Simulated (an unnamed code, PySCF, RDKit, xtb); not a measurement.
**CH8BFNSi+: a search for the lowest isomer**

Task: start from the formula CH8BFNSi+ (charge +1), draw up candidate structures, narrow them down in stages, and characterise the one that lies lowest at 298.15 K.

Plan: many cheap relaxations first (GFN2-xTB), then density-functional screening, relaxation at B3LYP/6-31G*, vibrations and a final energy. The numbers are computed, not measured.

4 further runs of the same task are left out: 4 set aside as unsound or not needed.

**1. Candidates**

A program enumerates the bonding patterns with one Lewis structure each (two rings at most, one unusual centre or charged pair), with their diastereomers. O–O, O–halogen and N–halogen bonds and N–N–N chains are not drawn. That gives 47 candidates.

c001 [NH3+]CB[SiH2]F; c019 [NH3+][SiH2]CBF; c022 [NH3+]B[SiH2]CF; c063 B[N@H+](C)[SiH2]F; c069 [NH3+][C@H](F)B[SiH3]; c121 C[NH2+]B(F)[SiH3]; c125 B[Si@H](F)[NH2+]C; c151 [NH3+]B(F)C[SiH3]; c274 B[NH2+]C[SiH2]F; c343 B[SiH2][NH2+]CF; c358 FB[NH2+]C[SiH3]; c361 FCB[NH2+][SiH3]; c402 FBC[NH2+][SiH3]; c403 [NH3+]C[SiH2]BF; c440 C[Si@H]([NH3+])BF; c496 CB(F)[SiH2][NH3+]; c510 B[C@H](F)[NH2+][SiH3]; c516 [NH3+][SiH2]BCF; c529 B[NH2+][C@H](F)[SiH3]; c559 [NH3+]B([SiH3])CF; c599 B[NH2+][SiH2]CF; c611 CB([NH3+])[SiH2]F; c639 B[SiH2][C@H]([NH3+])F; c675 CB[NH2+][SiH2]F; c683 CB(F)[NH2+][SiH3]; c695 B[NH2+][Si@H](C)F; c706 B[N@H+]([SiH3])CF; c710 [NH3+]BC[SiH2]F; c713 C[NH2+]B[SiH2]F; c717 B[Si@](C)([NH3+])F; c723 C[Si@H](F)B[NH3+]; c748 C[SiH2]B([NH3+])F; c755 C[NH2+][SiH2]BF; c764 FC[NH2+]B[SiH3]; c777 B[C@H]([NH3+])[SiH2]F; c801 B[C@]([NH3+])(F)[SiH3]; c810 [NH3+]CB(F)[SiH3]; c840 [NH3+][C@H]([SiH3])BF; c852 BC[NH2+][SiH2]F; c855 C[SiH2][NH2+]BF; and 7 more.

Candidates are built by distance geometry, with a force field where one applies, in up to four conformers (letters a to d).

**2. First filter: tight binding**

All 126 starts are relaxed the same way. One of them, c912b (enumerated, embedded by distance geometry and UFF), in full:

Contents of start.xyz:

```xyz
13
c912b
C      0.459810    -0.590065     0.031033
B     -0.262207    -0.078066     1.386961
F     -2.154336    -1.265802    -1.098756
N     -1.085528     1.325149    -1.747682
Si    -0.741092    -0.453568    -1.431843
H     -1.365898     0.337183     1.399019
H      0.363855    -0.071712     2.339107
H      1.369477     0.019326    -0.142941
H      0.693518    -1.686141     0.124932
H     -0.070944    -1.019921    -2.582964
H     -1.612432     1.698737    -0.889270
H     -0.141055     1.794093    -1.865833
H     -1.633593     1.405945    -2.606602
```

Run with:

```
$ xtb start.xyz --gfn 2 --opt --chrg 1
```

The log of the run, shortened:

```text
* xtb version 6.7.1
[...]
          :  # basis functions                  34          :
[...]
          :  # electrons                        30          :
[...]
          :  Hamiltonian                  GFN2-xTB          :
[...]
          :  net charge                          1          :
          :  unpaired electrons                  0          :
[...]
   *** convergence criteria satisfied after 13 iterations ***
[...]
   *** GEOMETRY OPTIMIZATION CONVERGED AFTER 35 ITERATIONS ***
[...]
   *** convergence criteria satisfied after 3 iterations ***
[...]
         ::                     SUMMARY                     ::
         :::::::::::::::::::::::::::::::::::::::::::::::::::::
         :: total energy             -16.470100971190 Eh    ::
         :: gradient norm              0.000608877464 Eh/a0 ::
         :: HOMO-LUMO gap              4.152475585220 eV    ::
         ::.................................................::
         :: SCC energy               -16.631381343818 Eh    ::
         :: -> isotropic ES            0.138691528836 Eh    ::
         :: -> anisotropic ES         -0.003104180625 Eh    ::
         :: -> anisotropic XC         -0.001484910464 Eh    ::
         :: -> dispersion             -0.006108463906 Eh    ::
         :: repulsion energy           0.161280372628 Eh    ::
         :: add. restraining           0.000000000000 Eh    ::
         :: total charge               1.000000000000 e     ::
         :::::::::::::::::::::::::::::::::::::::::::::::::::::
[...]
        15        2.0000           -0.5733381             -15.6013 (HOMO)
        16                         -0.4207375             -11.4488 (LUMO)
[...]
          | TOTAL ENERGY              -16.470100971190 Eh   |
          | GRADIENT NORM               0.000608877464 Eh/α |
          | HOMO-LUMO GAP               4.152475585220 eV   |
           -------------------------------------------------
[...]
```

**3. The minima found**

126 of the 126 relaxations converged; 26 ended on a minimum already found. 100 distinct structures remain, the lowest 22 here:

```
label  start                  SMILES after     spin  energy (kcal/mol)           note
c675c  drawn               CB[NH2+][SiH2]F  singlet                0.0               
c675a  drawn               CB[NH2+][SiH2]F  singlet                0.5               
c063a  drawn             B[N@H+](C)[SiH2]F  singlet                4.2               
c063c  drawn             B[N@H+](C)[SiH2]F  singlet                4.3               
c683a  drawn             CB(F)[NH2+][SiH3]  singlet                6.2               
c695b  drawn             B[NH2+][Si@H](C)F  singlet                6.7               
c695c  drawn             B[NH2+][Si@H](C)F  singlet                7.2               
c695a  drawn             B[NH2+][Si@H](C)F  singlet                7.4               
c979c  drawn             C[N@H+]([SiH3])BF  singlet                7.6               
c683c  drawn             CB(F)[NH2+][SiH3]  singlet                7.8               
c979b  drawn             C[N@H+]([SiH3])BF  singlet                8.4               
c855b  drawn               C[SiH2][NH2+]BF  singlet                8.8               
c855c  drawn               C[SiH2][NH2+]BF  singlet                9.1               
c855a  drawn               C[SiH2][NH2+]BF  singlet                9.3               
c710a  drawn               [NH3+]BC[SiH2]F  singlet               13.6               
c274c  drawn  [BH2]1[NH2][CH2][SiH2][F]1 ‡  singlet               15.8  bonds changed
c710b  drawn               [NH3+]BC[SiH2]F  singlet               18.9               
c852a  drawn               BC[NH2+][SiH2]F  singlet               19.6               
c852b  drawn               BC[NH2+][SiH2]F  singlet               19.7               
c852c  drawn               BC[NH2+][SiH2]F  singlet               19.8               
c274a  drawn               B[NH2+]C[SiH2]F  singlet               23.3               
c019a  drawn               [NH3+][SiH2]CBF  singlet               23.7
```

‡ marks the bonded skeleton alone, with all bonds drawn single: no Lewis structure was assigned that passes a check against the bond lengths.

**4. Second filter: single points**

A choice of the minima (the low ones first, few conformers of a pattern, up to a cap) and the lowest that fell apart get a single point at r2SCAN-D4/def2-SVP on the tight-binding geometry, and one at HF/STO-3G for comparison. The lowest singlets are also tried as triplets at the same geometry (label ending in t). Within 25 kcal/mol but not screened, among others: c695a, c855a, c852b, c852c, c274a, c019a, c870c. The first, c675c:

Contents of input.yaml:

```yaml
crystal:
  periodic: [false, false, false]
  atoms:
    - {symbol: C, position_ang: [-1.745211, 0.156750, -0.338780]}
    - {symbol: B, position_ang: [-1.177973, -1.062336, -1.090394]}
    - {symbol: F, position_ang: [1.275627, -3.436009, 0.958368]}
    - {symbol: "N", position_ang: [0.064091, -1.733385, -0.574930]}
    - {symbol: Si, position_ang: [-0.247412, -3.210908, 0.561645]}
    - {symbol: H, position_ang: [-2.803742, 0.030867, -0.106858]}
    - {symbol: H, position_ang: [-1.225744, 0.438779, 0.573730]}
    - {symbol: H, position_ang: [-1.742840, 1.030449, -0.996486]}
    - {symbol: H, position_ang: [-1.674180, -1.541476, -2.030140]}
    - {symbol: H, position_ang: [0.643486, -2.067138, -1.348533]}
    - {symbol: H, position_ang: [0.640838, -1.072591, -0.046415]}
    - {symbol: H, position_ang: [-0.979966, -2.674606, 1.686080]}
    - {symbol: H, position_ang: [-0.709475, -4.274261, -0.299670]}
basis:
  gaussian:
    orbitals: def2-SVP
total_charge: 1
magnetization:
  spin_polarized: false
hamiltonian:
  xc: r2scan
  dispersion: d4
scf:
  lower_state_search: off
output: {orbitals: {seedname: orbitals}}
```

Run with:

```
$ dft run input.yaml --threads 2 --pin off --max-ram 4350MiB --events-out events.jsonl --progress --plain --runs-dir runs
```

The log of the run, shortened:

```text
Warning: RAYON_NUM_THREADS=2 ignored (pool sized by the plan → 2); use --threads N
Functional definition: r2SCAN
  name "r2SCAN"
[...]
1292 factors; their error is unknown
[...]
mean field -13912.74734969 eV, -511.2840347022 hartree, gradient 5.2e-6 eV, S^2 0.000000; 0 other end points of the search recorded, 0 dependent functions left out
reference -13912.74736028 eV, -511.2840350914 hartree; 24, 24 occupied and 90, 90 virtual orbitals, 1292 factors
Total energy: -13912.80176891 eV, -511.2860345717 hartree
Checks for a lower state left out: stability, starts, cluster_reference, orbital_swaps, neighbouring_geometries, increment
```

Run time: 3.3 s. Hardware: 2 threads of AMD EPYC 7R43 (Zen 3), shared host; peak memory 0.15 GiB.

Relative energies in kcal/mol, each column from its lowest structure that stays in one piece:

```
 label                        SMILES     spin  GFN2-xTB  HF/STO-3G  r2SCAN-D4/def2-SVP
 c683a             CB(F)[NH2+][SiH3]  singlet       6.2        0.0                 0.0
 c683c             CB(F)[NH2+][SiH3]  singlet       7.8        1.0                 1.8
 c855b               C[SiH2][NH2+]BF  singlet       8.8        4.6                 4.9
 c855c               C[SiH2][NH2+]BF  singlet       9.1        4.6                 5.3
 c710a               [NH3+]BC[SiH2]F  singlet      13.6       55.2                13.4
 c675a               CB[NH2+][SiH2]F  singlet       0.5       37.0                13.8
 c675c               CB[NH2+][SiH2]F  singlet       0.0       37.1                14.2
 c695c             B[NH2+][Si@H](C)F  singlet       7.2       38.7                16.3
 c695b             B[NH2+][Si@H](C)F  singlet       6.7       39.0                16.6
 c710b               [NH3+]BC[SiH2]F  singlet      18.9       60.1                20.1
 c979b             C[N@H+]([SiH3])BF  singlet       8.4       16.8                23.9
 c979c             C[N@H+]([SiH3])BF  singlet       7.6       17.9                24.3
 c274c  [BH2]1[NH2][CH2][SiH2][F]1 ‡  singlet      15.8       15.7                36.3
 c063c             B[N@H+](C)[SiH2]F  singlet       4.3       54.7                38.0
 c063a             B[N@H+](C)[SiH2]F  singlet       4.2       54.5                38.4
 c852a               BC[NH2+][SiH2]F  singlet      19.6       64.4                46.6
c683at             CB(F)[NH2+][SiH3]  triplet         –          –               155.4
c855bt               C[SiH2][NH2+]BF  triplet         –          –               157.3
```

‡ marks the bonded skeleton alone, with all bonds drawn single: no Lewis structure was assigned that passes a check against the bond lengths.

Measured from c683a, GFN2-xTB misplaces c063a by 40 kcal/mol against r2SCAN-D4/def2-SVP, so minima dropped on its energies alone could hide the lowest isomer.

**5. Relaxing the best candidates**

6 candidates are relaxed at B3LYP/6-31G* (chosen among the lowest in one piece). The first, c683a:

Contents of input.yaml:

```yaml
crystal:
  periodic: [false, false, false]
  atoms:
    - {symbol: C, position_ang: [-2.563269, -2.079668, -1.193874]}
    - {symbol: B, position_ang: [-1.215990, -2.396296, -1.890648]}
    - {symbol: F, position_ang: [-0.927573, -3.540050, -2.443312]}
    - {symbol: "N", position_ang: [-0.053203, -1.423619, -1.945366]}
    - {symbol: Si, position_ang: [1.265572, -1.774281, -0.576948]}
    - {symbol: H, position_ang: [-3.376143, -2.075446, -1.922359]}
    - {symbol: H, position_ang: [-2.594753, -1.131917, -0.667268]}
    - {symbol: H, position_ang: [-2.837606, -2.870639, -0.496020]}
    - {symbol: H, position_ang: [0.422894, -1.526261, -2.843663]}
    - {symbol: H, position_ang: [-0.360869, -0.454191, -1.876572]}
    - {symbol: H, position_ang: [0.467211, -1.584555, 0.628507]}
    - {symbol: H, position_ang: [1.677777, -3.133794, -0.891387]}
    - {symbol: H, position_ang: [2.201034, -0.703681, -0.904765]}
basis:
  gaussian:
    orbitals: 6-31G_st_-spherical.json
scf:
  lower_state_search: "off"
relax:
  f_tol: 0.003
hamiltonian:
  xc: {name: B3LYP}
total_charge: 1
```

The basis set 6-31G* is read from a file made from the Basis Set Exchange's data (not shown).

Run with:

```
$ dft run input.yaml --threads 2 --pin off --max-ram 4350MiB --events-out events.jsonl --progress --plain --runs-dir runs
```

The log of the run, shortened:

```text
Warning: RAYON_NUM_THREADS=2 ignored (pool sized by the plan → 2); use --threads N
[...]
Functional definition: B3LYP
  name "B3LYP"
[...]
1066 factors; integrals over basis functions are off by at most 6.8e-4 eV
[...]
mean field -13924.35908581 eV, -511.7107581339 hartree, gradient 3.0e-6 eV, S^2 0.000000; 0 other end points of the search recorded, 0 dependent functions left out
[...]
Atom 9 at    -0.374901    -0.517580    -1.947518 Å, force     0.000517     0.000057     0.000281 eV/Å
Atom 10 at     0.496997    -1.788390     0.624364 Å, force     0.000806    -0.000096    -0.000662 eV/Å
Atom 11 at     1.931721    -2.995309    -1.002683 Å, force    -0.000708     0.001116    -0.000101 eV/Å
Atom 12 at     2.125447    -0.525216    -0.760028 Å, force    -0.000575    -0.000952    -0.000128 eV/Å
Dipole moment:     0.273634     0.665024    -0.112258 e Å
Checks for a lower state left out: stability, starts, cluster_reference, orbital_swaps, neighbouring_geometries, increment
```

Run time: 1.8 min. Hardware: 2 threads of AMD EPYC 7R43 (Zen 3), shared host; peak memory 0.18 GiB.

Energy change by step (eV): 0.0000, -0.0440, -0.0511, -0.0519, -0.0524, -0.0526, -0.0528, -0.0530, -0.0531, -0.0531, -0.0532, -0.0533, -0.0533, -0.0534, -0.0534, -0.0535, -0.0535, -0.0535, -0.0535, -0.0536, -0.0536, -0.0536, -0.0536, -0.0537, -0.0537, -0.0537, -0.0537, -0.0537.

After the run. Bond lengths: C1–B2 1.543 Å, B2–F3 1.312 Å, B2–N4 1.550 Å, N4–Si5 1.927 Å, C1–H6 1.102 Å, C1–H7 1.095 Å, C1–H8 1.096 Å, N4–H9 1.029 Å, N4–H10 1.026 Å, Si5–H11 1.472 Å, Si5–H12 1.471 Å, Si5–H13 1.472 Å. Some angles: C1–B2–F3 126.0°, C1–B2–N4 122.4°, F3–B2–N4 111.5°, B2–N4–Si5 113.5°, B2–C1–H6 108.6°, B2–C1–H7 115.2°, B2–C1–H8 110.7°, B2–N4–H9 109.7°, B2–N4–H10 110.8°, Si5–N4–H9 107.1°.

**6. After refinement**

```
label     spin  r2SCAN-D4/def2-SVP (kcal/mol)  B3LYP/6-31G*, relaxed (kcal/mol)     time                   note
c683c  singlet                            1.8                               0.0  4.3 min  same minimum as c683a
c683a  singlet                            0.0                               0.0  1.8 min                       
c855b  singlet                            4.9                               2.7  1.9 min                       
c855c  singlet                            5.3                               3.1     47 s                       
c675a  singlet                           13.8                               7.9  1.9 min                       
c710a  singlet                           13.4                              11.2     59 s
```

c683c: Bond lengths: C1–B2 1.543 Å, B2–F3 1.312 Å, B2–N4 1.550 Å, N4–Si5 1.927 Å, C1–H6 1.096 Å, C1–H7 1.102 Å, C1–H8 1.094 Å, N4–H9 1.029 Å, N4–H10 1.026 Å, Si5–H11 1.471 Å, Si5–H12 1.472 Å, Si5–H13 1.472 Å. Some angles: C1–B2–F3 126.0°, C1–B2–N4 122.4°, F3–B2–N4 111.5°, B2–N4–Si5 113.5°, B2–C1–H6 110.7°, B2–C1–H7 108.6°, B2–C1–H8 115.2°, B2–N4–H9 109.7°, B2–N4–H10 110.8°, Si5–N4–H9 107.1°.

c683a: Bond lengths: C1–B2 1.543 Å, B2–F3 1.312 Å, B2–N4 1.550 Å, N4–Si5 1.927 Å, C1–H6 1.102 Å, C1–H7 1.095 Å, C1–H8 1.096 Å, N4–H9 1.029 Å, N4–H10 1.026 Å, Si5–H11 1.472 Å, Si5–H12 1.471 Å, Si5–H13 1.472 Å. Some angles: C1–B2–F3 126.0°, C1–B2–N4 122.4°, F3–B2–N4 111.5°, B2–N4–Si5 113.5°, B2–C1–H6 108.6°, B2–C1–H7 115.2°, B2–C1–H8 110.7°, B2–N4–H9 109.7°, B2–N4–H10 110.8°, Si5–N4–H9 107.1°.

c855b: Bond lengths: B2–F3 1.303 Å, B2–N4 1.521 Å, C1–Si5 1.857 Å, N4–Si5 1.964 Å, C1–H6 1.096 Å, C1–H7 1.096 Å, C1–H8 1.098 Å, Si5–H9 1.474 Å, Si5–H10 1.475 Å, N4–H11 1.028 Å, N4–H12 1.026 Å, B2–H13 1.183 Å. Some angles: F3–B2–N4 115.1°, B2–N4–Si5 111.6°, C1–Si5–N4 105.9°, F3–B2–H13 124.5°, N4–B2–H13 120.3°, B2–N4–H11 111.2°, B2–N4–H12 111.0°, Si5–N4–H11 107.3°, Si5–N4–H12 108.0°, C1–Si5–H9 117.4°.

c855c: Bond lengths: B2–F3 1.301 Å, B2–N4 1.521 Å, C1–Si5 1.858 Å, N4–Si5 1.963 Å, C1–H6 1.096 Å, C1–H7 1.098 Å, C1–H8 1.095 Å, Si5–H9 1.474 Å, Si5–H10 1.474 Å, N4–H11 1.029 Å, N4–H12 1.027 Å, B2–H13 1.183 Å. Some angles: F3–B2–N4 115.5°, B2–N4–Si5 114.4°, C1–Si5–N4 106.9°, F3–B2–H13 124.4°, N4–B2–H13 120.1°, B2–N4–H11 110.4°, B2–N4–H12 110.8°, Si5–N4–H11 106.1°, Si5–N4–H12 107.5°, C1–Si5–H9 116.5°.

[end of part 1 of 3]
